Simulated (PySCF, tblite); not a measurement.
# C6H12B2O2: geometry, infrared bands and NMR shifts

What infrared bands and NMR shifts should C6H12B2O2 (`BOB[C@H](C#CC)COC`) show?

The runs use tblite 0.8.0 and PySCF 2.14.0, with density-fitted response routines of our own; the level of theory stands in each step. All values are computed, except where a source is named. Atoms are numbered from 0 throughout.

### 1 The molecule as given

22 atoms, charge 0, multiplicity 1; geometry from: force field or distance geometry start.

Bonds of the start (Å): B0–O1 1.45, O1–B2 1.48, B2–C3 1.58, C3–C4 1.47, C4–C5 1.20, C5–C6 1.48, C3–C7 1.52, C7–O8 1.40, O8–C9 1.40, B0–H10 1.19, B0–H11 1.18, B2–H12 1.19, C3–H13 1.10, C6–H14 1.11, C6–H15 1.10, C6–H16 1.11, C7–H17 1.11, C7–H18 1.11, C9–H19 1.12, C9–H20 1.10, C9–H21 1.12.

### 2 Geometry optimisation with GFN2-xTB

The job: settings as JSON, then the geometry in Å.

```
{"job": {"kind": "relax", "xc": "GFN2-xTB", "basis": "xTB"}, "charge": 0, "multiplicity": 1}
B      1.301100     2.851600    -0.790700
O      0.581200     1.590900    -0.840700
B     -0.025900     1.386600     0.497700
C     -0.163500    -0.122200     0.956000
C      1.082500    -0.775200     0.513700
C      2.094500    -1.288600     0.112700
C      3.357900    -1.897300    -0.365400
C     -1.357400    -0.673900     0.200400
O     -2.445600     0.122800     0.591800
C     -3.585700    -0.328400    -0.075200
H      1.155700     3.611800    -1.690600
H      1.746300     3.214900     0.245600
H     -0.047200     2.285200     1.273000
H     -0.308900    -0.220800     2.043200
H      3.472300    -2.876000     0.142600
H      4.183900    -1.204100    -0.172700
H      3.280100    -2.089900    -1.451400
H     -1.171000    -0.618400    -0.892900
H     -1.546500    -1.739300     0.453700
H     -3.425100    -0.248100    -1.181500
H     -3.788500    -1.354700     0.259000
H     -4.400500     0.392400     0.170900
```

On the command line:

```
OMP_NUM_THREADS=1 python probes_run.py task.json out
```

This one command runs all jobs of the session in turn.

Log:

```text
step      E/eV     max force
  0    -803.40151    4.341
  1    -803.83773    2.717
  2    -803.95531    4.852
  3    -804.05994    3.932
  4    -804.16747    1.044
  5    -804.22507    0.557
  6    -804.30218    0.839
  7    -804.36806    0.751
  8    -804.43599    0.774
  9    -804.49555    0.822
 10    -804.57155    0.649
 11    -804.63228    0.743
 12    -804.68633    0.678
 13    -804.74619    0.575
 14    -804.80177    0.518
 15    -804.83857    0.360
 16    -804.86338    0.387
 17    -804.89179    0.442
 18    -804.92311    0.455
 19    -804.95117    0.416
 20    -804.97093    0.431
 21    -804.99270    0.402
 22    -805.01393    0.437
 23    -805.03623    0.257
 24    -805.05232    0.267
 25    -805.06474    0.189
 26    -805.07168    0.165
 27    -805.07551    0.122
 28    -805.07855    0.127
 29    -805.08188    0.114
 30    -805.08474    0.093
 31    -805.08685    0.101
 32    -805.08850    0.114
 33    -805.09035    0.104
 34    -805.09245    0.084
 35    -805.09416    0.078
 36    -805.09519    0.062
 37    -805.09596    0.052
 38    -805.09684    0.059
 39    -805.09788    0.070
 40    -805.09897    0.068
 41    -805.10017    0.080
 42    -805.10179    0.124
 43    -805.10432    0.179
 44    -805.10784    0.201
 45    -805.11145    0.147
 46    -805.11398    0.115
 47    -805.11572    0.099
 48    -805.11742    0.086
 49    -805.11887    0.093
 50    -805.11983    0.062
 51    -805.12045    0.050
 52    -805.12103    0.060
 53    -805.12177    0.092
 54    -805.12279    0.093
 55    -805.12413    0.074
 56    -805.12546    0.062
 57    -805.12640    0.065
 58    -805.12725    0.080
 59    -805.12808    0.072
 60    -805.12900    0.077
 61    -805.13000    0.075
 62    -805.13118    0.089
 63    -805.13250    0.109
 64    -805.13389    0.081
 65    -805.13497    0.070
 66    -805.13551    0.042
 67    -805.13578    0.039
 68    -805.13600    0.032
 69    -805.13616    0.028
 70    -805.13629    0.025
 71    -805.13642    0.027
 72    -805.13657    0.025
 73    -805.13674    0.028
 74    -805.13691    0.030
 75    -805.13706    0.031
 76    -805.13722    0.029
 77    -805.13737    0.030
 78    -805.13749    0.025
 79    -805.13759    0.027
 80    -805.13770    0.032
 81    -805.13784    0.034
 82    -805.13800    0.030
 83    -805.13814    0.029
 84    -805.13827    0.029
 85    -805.13842    0.034
 86    -805.13859    0.033
 87    -805.13875    0.032
 88    -805.13888    0.027
 89    -805.13901    0.029
 90    -805.13918    0.038
 91    -805.13943    0.036
 92    -805.13967    0.039
 93    -805.13984    0.038
 94    -805.13997    0.034
 95    -805.14008    0.029
 96    -805.14020    0.029
 97    -805.14035    0.023
 98    -805.14046    0.024
 99    -805.14057    0.024
100    -805.14070    0.031
101    -805.14084    0.033
102    -805.14097    0.020
103    -805.14109    0.025
104    -805.14121    0.030
105    -805.14133    0.029
106    -805.14144    0.044
107    -805.14149    0.100
108    -805.14159    0.015
109    -805.14164    0.026
110    -805.14169    0.026
111    -805.14175    0.014
112    -805.14180    0.015
113    -805.14184    0.017
114    -805.14189    0.020
115    -805.14193    0.014
116    -805.14196    0.014
117    -805.14199    0.012
118    -805.14202    0.013
119    -805.14205    0.014
120    -805.14207    0.011
121    -805.14210    0.011
122    -805.14212    0.012
123    -805.14216    0.013
124    -805.14219    0.012
125    -805.14222    0.010
126    -805.14225    0.012
127    -805.14228    0.013
128    -805.14231    0.013
129    -805.14234    0.010
130    -805.14236    0.011
131    -805.14238    0.009
```

Along the way: (not every step is listed)

| step | energy from step 0 (eV) | largest force (eV/Å) |
| --- | --- | --- |
| 0 | 0.0000 | 4.3414 |
| 1 | -0.4362 | 2.7166 |
| 2 | -0.5538 | 4.8521 |
| 3 | -0.6584 | 3.9315 |
| 4 | -0.7660 | 1.0440 |
| 5 | -0.8236 | 0.5574 |
| 6 | -0.9007 | 0.8392 |
| 7 | -0.9665 | 0.7508 |
| 8 | -1.0345 | 0.7736 |
| 19 | -1.5497 | 0.4160 |
| 30 | -1.6832 | 0.0928 |
| 41 | -1.6987 | 0.0802 |
| 52 | -1.7195 | 0.0603 |
| 63 | -1.7310 | 0.1089 |
| 74 | -1.7354 | 0.0297 |
| 85 | -1.7369 | 0.0341 |
| 96 | -1.7387 | 0.0290 |
| 107 | -1.7400 | 0.1002 |
| 118 | -1.7405 | 0.0127 |
| 126 | -1.7407 | 0.0124 |
| 127 | -1.7408 | 0.0132 |
| 128 | -1.7408 | 0.0125 |
| 129 | -1.7408 | 0.0100 |
| 130 | -1.7409 | 0.0108 |
| 131 | -1.7409 | 0.0088 |

Close pairs (by a distance rule), those that changed most:

| bond | before (Å) | after (Å) | change (Å) |
| --- | --- | --- | --- |
| O1–B2 | 1.484 | 1.294 | -0.190 |
| B0–O1 | 1.453 | 1.296 | -0.156 |
| B2–C3 | 1.583 | 1.625 | +0.043 |
| C5–C6 | 1.482 | 1.449 | -0.033 |
| C9–H21 | 1.115 | 1.088 | -0.027 |
| C3–C4 | 1.475 | 1.452 | -0.023 |
| C9–H19 | 1.121 | 1.098 | -0.023 |
| C3–C7 | 1.517 | 1.539 | +0.023 |

The end geometry stands in the next job.

### 3 Infrared spectrum with GFN2-xTB

The job: settings as JSON, then the geometry in Å.

```
{"job": {"kind": "ir", "xc": "GFN2-xTB", "basis": "xTB"}, "charge": 0, "multiplicity": 1}
B      1.419170     2.587418    -0.896317
O      0.662358     2.113222     0.043037
B     -0.050018     1.545095     0.962219
C     -0.150893    -0.076682     1.005626
C      1.075106    -0.699302     0.540668
C      2.095407    -1.169875     0.122072
C      3.331216    -1.755481    -0.355430
C     -1.320245    -0.549574     0.123138
O     -2.519014     0.001970     0.618014
C     -3.644306    -0.375633    -0.128233
H      0.951505     2.836426    -1.950785
H      2.561661     2.783579    -0.676434
H     -0.634945     2.201424     1.746083
H     -0.355536    -0.419065     2.025272
H      3.519321    -2.704422     0.147012
H      4.163900    -1.080931    -0.156600
H      3.270217    -1.930043    -1.429619
H     -1.156361    -0.231373    -0.919703
H     -1.380264    -1.651442     0.132097
H     -3.564002    -0.040577    -1.170671
H     -3.781049    -1.465249    -0.122576
H     -4.503642     0.099900     0.340281
```

Log:

```text
mode    cm-1     km/mol
  1     -30.0      0.01
  2     -18.7      0.06
  3      50.9      0.08
  4      71.9      2.58
  5      81.3      0.90
  6      87.5      4.77
  7     142.4      1.14
  8     185.2      1.67
  9     212.3      0.31
 10     230.2      4.44
 11     245.0      3.06
 12     258.0      0.78
 13     281.4      1.98
 14     337.9      0.54
 15     382.2      0.63
 16     420.9      1.84
 17     494.6      1.81
 18     586.0      5.67
 19     725.4      6.26
 20     767.3     45.16
 21     872.2     34.47
 22     879.7     67.74
 23     949.6     49.24
 24     971.5      6.95
 25     990.1     46.12
 26    1001.7      2.65
 27    1025.7      9.10
 28    1028.8      4.45
 29    1059.9      1.09
 30    1116.8    127.49
 31    1125.9     93.71
 32    1136.2     36.95
 33    1169.0     13.58
 34    1178.6      5.25
 35    1190.8      9.96
 36    1244.8     51.55
 37    1259.6      0.59
 38    1272.1     10.03
 39    1344.9     29.58
 40    1391.7      2.92
 41    1407.1      0.82
 42    1460.5      4.09
 43    1461.9      4.34
 44    1470.0      5.12
 45    1491.8      4.53
 46    1500.2      0.61
 47    1633.1    217.21
 48    2412.8      0.46
 49    2540.1    168.87
 50    2548.8    168.99
 51    2561.7    141.57
 52    2812.5     82.99
 53    2854.0     51.35
 54    2883.5     61.04
 55    2909.5     60.05
 56    2933.5     46.70
 57    2997.4     29.07
 58    2998.9     28.69
 59    3007.6     34.26
 60    3027.4     23.38
```

The strongest bands and the atoms that carry them (share of the mass-weighted mode):

| cm⁻¹ | km/mol | atoms |
| --- | --- | --- |
| 880 | 67.7 | H10 30 %, H11 29 %, B0 21 % |
| 1117 | 127.5 | O8 50 %, C9 25 %, C7 18 % |
| 1126 | 93.7 | B2 21 %, H12 18 %, H10 12 %, H11 12 % |
| 1633 | 217.2 | O1 58 %, B2 21 %, B0 20 % |
| 2540 | 168.9 | H10 62 %, H11 34 % |
| 2549 | 169.0 | H11 58 %, H10 31 %, B0 11 % |
| 2562 | 141.6 | H12 92 % |
| 2812 | 83.0 | H18 61 %, H17 30 % |

### 4 NMR shieldings: PBE0/pcSseg-1

The job, as its differences from that of step 3:

```diff
@@ -1,2 +1,2 @@
-{"job": {"kind": "ir", "xc": "GFN2-xTB", "basis": "xTB"}, "charge": 0, "multiplicity": 1}
+{"job": {"kind": "nmr", "xc": "PBE0", "basis": "pcSseg-1"}, "charge": 0, "multiplicity": 1}
 B      1.419170     2.587418    -0.896317
```

Level: GIAO PBE0/pcSseg-1 NMR shielding, non-relativistic, gas phase.

Log:

```text
coarse grid: 18304 points
cycle   1  E = -435.2176263686  dE =  1.320e+00  |g| = 7.944e-01  |ddm| = 4.449e+00
cycle   2  E = -435.0847388195  dE =  1.329e-01  |g| = 1.179e+00  |ddm| = 1.714e+00
cycle   3  E = -435.3366960252  dE = -2.520e-01  |g| = 1.284e-01  |ddm| = 9.910e-01
cycle   4  E = -435.3397592419  dE = -3.063e-03  |g| = 4.252e-02  |ddm| = 1.519e-01
cycle   5  E = -435.3401331677  dE = -3.739e-04  |g| = 1.425e-02  |ddm| = 5.163e-02
cycle   6  E = -435.3401630974  dE = -2.993e-05  |g| = 5.242e-03  |ddm| = 1.415e-02
cycle   7  E = -435.3401683818  dE = -5.284e-06  |g| = 1.672e-03  |ddm| = 5.708e-03
final grid: 176544 points
cycle   8  E = -435.4214143259  dE = -5.857e-05  |g| = 1.441e-02  |ddm| = 4.912e-02
cycle   9  E = -435.4213628285  dE =  5.150e-05  |g| = 2.211e-02  |ddm| = 2.479e-02
cycle  10  E = -435.4214537455  dE = -9.092e-05  |g| = 3.106e-03  |ddm| = 1.553e-02
cycle  11  E = -435.4214559536  dE = -2.208e-06  |g| = 7.911e-04  |ddm| = 2.760e-03
cycle  12  E = -435.4214561014  dE = -1.478e-07  |g| = 1.946e-04  |ddm| = 7.757e-04
cycle  13  E = -435.4214561085  dE = -7.137e-09  |g| = 5.406e-05  |ddm| = 1.693e-04
cycle  14  E = -435.4214561091  dE = -6.282e-10  |g| = 2.046e-05  |ddm| = 5.472e-05
converged SCF energy = -435.4214561091

GIAO shielding tensors (ppm)
atom      isotropic    diamagn.    paramagn.     s11        s22        s33       span
  0 B       61.014     197.076    -136.061     14.613     56.416    112.014     97.400
  1 O       18.722     390.411    -371.689   -117.588     69.684    104.069    221.657
  2 B       59.253     195.799    -136.546     13.716     57.094    106.950     93.234
  3 C      158.151     253.603     -95.452    142.650    159.063    172.742     30.092
  4 C      104.210     265.349    -161.139     15.829     21.528    275.272    259.443
  5 C      102.212     270.413    -168.201     17.884     19.676    269.076    251.192
  6 C      182.139     254.400     -72.261    174.572    175.040    196.804     22.232
  7 C      106.825     250.132    -143.308     68.927     87.791    163.757     94.830
  8 O      304.110     398.307     -94.197    278.202    310.533    323.595     45.393
  9 C      125.544     242.484    -116.940     94.557     97.971    184.104     89.547
 10 H       26.333      31.614      -5.281     25.415     26.269     27.316      1.900
 11 H       26.263      30.737      -4.473     25.393     25.937     27.460      2.066
 12 H       26.116      29.631      -3.514     23.879     25.127     29.343      5.464
 13 H       28.879      32.034      -3.155     24.062     29.059     33.517      9.455
 14 H       29.736      27.913       1.824     24.280     27.943     36.986     12.707
 15 H       29.721      29.109       0.612     24.324     28.209     36.629     12.305
 16 H       29.763      31.475      -1.713     24.636     28.199     36.453     11.817
 17 H       28.270      34.973      -6.703     25.426     28.432     30.952      5.526
 18 H       27.990      33.653      -5.663     24.175     28.817     30.977      6.802
 19 H       28.448      29.079      -0.631     24.614     26.349     34.381      9.767
 20 H       28.414      28.051       0.364     24.780     26.041     34.423      9.643
 21 H       27.828      27.121       0.707     23.839     25.254     34.393     10.555
```

It took 49 s on 1 thread of Intel Xeon Platinum 8488C, shared host; peak memory 1.1 GiB.

The references, computed at this level on geometries of the same kind, shield at (ppm): ¹H TMS 31.72, ¹³C TMS 186.9, ¹⁷O H2O 336.1, ¹¹B BF3·OEt2 100.1. Their shielding less the atom's gives the shift. The references are single molecules in the gas phase, so shifts against H2O, NH3, PH3, H3PO4 or CFCl3 are not on the usual liquid scales and can be off by tens of ppm. Atoms listed in one row are averaged.

| atoms | environment | σ (ppm) | δ (ppm) | δ scaled to CDCl3 |
| --- | --- | --- | --- | --- |
| C5 | alkyne carbon | 102.2 | 84.7 | 80.8 |
| C4 | alkyne carbon | 104.2 | 82.7 | 78.8 |
| C7 | sp3 CH2 bonded to O | 106.8 | 80.1 | 76.3 |
| C9 | methyl carbon bonded to O | 125.5 | 61.4 | 58.0 |
| C3 | propargylic sp3 CH bonded to B | 158.2 | 28.8 | 26.2 |
| C6 | propargylic methyl carbon | 182.1 | 4.8 | 2.8 |
| H12 | hydrogen on a boron bonded to C, O | 26.12 | 5.60 | – |
| H10, H11 | hydrogen on a boron bonded to O | 26.30 | 5.42 | – |
| H18 | hydrogen on an sp3 CH2 bonded to O | 27.99 | 3.73 | 3.62 |
| H19, H20, H21 | hydrogen on a methyl carbon bonded to O | 28.23 | 3.49 | 3.39 |
| H17 | hydrogen on an sp3 CH2 bonded to O | 28.27 | 3.45 | 3.36 |
| H13 | hydrogen on a propargylic sp3 CH bonded to B | 28.88 | 2.84 | 2.78 |
| H14, H15, H16 | hydrogen on a propargylic methyl carbon | 29.74 | 1.98 | 1.97 |
| B2 | boron bonded to C, O, H | 59.3 | 40.8 | – |
| B0 | boron bonded to O, 2 H | 61.0 | 39.1 | – |
| O1 | oxygen bonded to 2 B | 18.7 | 317.4 | – |
| O8 | ether oxygen | 304.1 | 32.0 | – |

The scaled column applies a straight-line fit of computed shieldings to shifts measured in CDCl3 (root-mean-square error 0.16 ppm for H, 1.9 ppm for C).

Charges from the same density, by scheme (e):

| atoms | Mulliken | IAO | Hirshfeld | ESP fit |
| --- | --- | --- | --- | --- |
| B0 | 0.24 | 0.16 | 0.18 | 0.26 |
| O1 | -0.32 | -0.30 | -0.14 | -0.07 |
| B2 | 0.47 | 0.31 | 0.22 | 0.20 |
| C3 | -0.46 | -0.28 | -0.09 | 0.32 |
| C4 | 0.09 | -0.07 | -0.07 | -0.55 |
| C5 | -0.39 | -0.07 | -0.06 | 0.22 |
| C6 | -0.19 | -0.43 | -0.10 | -0.51 |
| C7 | 0.11 | -0.03 | 0.01 | -0.06 |
| O8 | -0.53 | -0.39 | -0.14 | -0.33 |
| C9 | -0.02 | -0.20 | -0.04 | -0.12 |

Mayer bond orders: B0–O1 1.22, O1–B2 1.19, B2–C3 0.86, C3–C4 1.04, C4–C5 2.61, C5–C6 1.24, C3–C7 1.03, C7–O8 0.91, O8–C9 0.94.

### 5 Outcome

| quantity | value |
| --- | --- |
| strongest single infrared mode (GFN2-xTB) | 1633 cm⁻¹, 217 km/mol |
| zero-point energy (GFN2-xTB) | 106.8 kcal/mol |
| ¹³C shifts against TMS (PBE0/pcSseg-1) | 84.7, 82.7, 80.1, 61.4, 28.8, 4.8 ppm |
| ¹H shifts against TMS (PBE0/pcSseg-1, means over atoms taken as alike) | 5.60, 5.42, 3.73, 3.49, 3.45, 2.84, 1.98 ppm |
| ¹¹B shifts against BF3·OEt2 (PBE0/pcSseg-1) | 40.8, 39.1 ppm |
| ¹⁷O shifts against H2O (PBE0/pcSseg-1) | 317.4, 32.0 ppm |

What this shows: Over 131 steps the energy fell by 1.741 eV; of the close pairs, O1–B2 changed most, 1.484 to 1.294 Å. The lowest mode is imaginary (30i cm⁻¹), so the xTB geometry is not a minimum. The strongest single mode, at 1633 cm⁻¹, moves mainly O1. GFN2-xTB is a fitted tight-binding method: band positions and strengths are rough. Its intensities can rank the bands wrongly.
